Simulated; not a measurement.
# KHf2Zr: one candidate of a structure search

The task: take a trial cell of KHf2Zr to zero force and stress.

Method: DFT PBE, scalar-relativistic, plane waves, PAW.

### 1 The system as given

The structure is tetragonal, space group P4/mmm (No. 123). Conventional cell: a = 4.617 Å, b = 4.617 Å, c = 3.864 Å, α = 90.00°, β = 90.00°, γ = 90.00°. K (site symmetry 4/mmm) is surrounded by 8 Hf at 3.01 Å. Zr (site symmetry 4/mmm) has 4 Hf at 2.31 Å in its first shell of neighbours. Hf (site symmetry mmm) has 2 Zr at 2.31 Å in its first shell of neighbours.

Coordinates:

```
CELL_PARAMETERS angstrom
4.61701 0.00000 0.00000
0.00000 4.61701 0.00000
0.00000 0.00000 3.86360
ATOMIC_POSITIONS crystal
K 0.50000 0.50000 0.50000
Zr 0.00000 0.00000 0.00000
Hf 0.50000 0.00000 0.00000
Hf 0.00000 0.50000 0.00000
```

A structure generator made this guess: species swapped into a database cell of NdNiO2 (P4/mmm, No. 123), with K on the Nd sites, Zr on the Ni sites and Hf on the O sites. The dimensions are guesses.

### 2 A first look at the guess

Input file input.yaml:

```yaml
crystal:
  lattice:
    - [4.61701394, 0.0, 0.0]
    - [0.0, 4.61701394, 0.0]
    - [0.0, 0.0, 3.86360498]
  atoms:
    - { symbol: K, position: [0.5, 0.5, 0.5] }
    - { symbol: Zr, position: [0.0, 0.0, 0.0] }
    - { symbol: Hf, position: [0.5, 0.0, 0.0] }
    - { symbol: Hf, position: [0.0, 0.5, 0.0] }
basis:
  ecutwfc: 420
kpoints:
  mp_grid: { grid: [4, 4, 4] }
hamiltonian:
  xc: pbe
scf:
  occupations: { method: gaussian, width: 0.1 }
  lower_state_search: "off"
output:
  forces: true
  stress: true
  eigenvalues: true
```

On the command line:

```console
dft run input.yaml --threads 1 --pin off --max-ram 2560MiB --backend cpu --events-out ev --progress --plain --runs-dir out
```

Log, shortened:

```text
Warning: RAYON_NUM_THREADS=1 ignored (pool sized by the plan → 1); use --threads N
[...]
Pseudopotentials: kind: paw
Pseudopotential: K, paw, valence charge 9, recommended cutoff 420 eV (normal), K.paw
Pseudopotential: Zr, paw, valence charge 12, recommended cutoff 420 eV (normal), Zr.paw
Pseudopotential: Hf, paw, valence charge 26, recommended cutoff 420 eV (normal), Hf.paw
Functional definition: PBE
[...]
Crystal: 4 atoms, lattice volume = 82.360 Å³
Basis set: ecut = 420 eV, 1613 PW (Γ), exchange–correlation on 64×64×54 points (8 copies of the dense FFT grid, shifted against one another)
Bands: 44, of which v1, the nominal top of the filled ones, is band 37 counted from 1 (36 counted from 0)
Symmetry: 16 space group operations
[...]
SCF converged after 9 iterations
Free energy (F): -37154.157806 eV
[...]
E sigma→0 (E₀):  -37154.141993 eV
Entropy (-TS):   -0.031626 eV (-7.907 meV/atom)
Fermi energy:    16.875499 eV
[...]
--- Forces (eV/Å), atoms counted from 1 ---
  atom   1  K      0.00000000    -0.00000000     0.00000000
  atom   2  Zr    -0.00000000    -0.00000000     0.00000000
  atom   3  Hf    -0.00000000     0.00000000     0.00000000
  atom   4  Hf     0.00000000    -0.00000000     0.00000000
[...]
--- Stress (GPa, compression-positive) ---
       52.397388       0.000000       0.000000
        0.000000      52.397388       0.000000
        0.000000       0.000000      10.003711
  P = ⅓ Tr σ = 38.2662 GPa (382.662 kbar)
--- Band table (eV; the first three rows and the last of 18) ---
[...]
```

Run time: 8.1 s. Hardware: 1 thread of Intel Xeon Platinum 8175M at 2.50GHz (Skylake/Cascade Lake), shared host; peak memory 0.42 GiB.

The probe gives pressure 38.3 GPa, largest force 0.00 eV/Å, gap on this mesh none (metal). A cheap, loose relaxation comes first.

(Continued in part 2 of 4.)
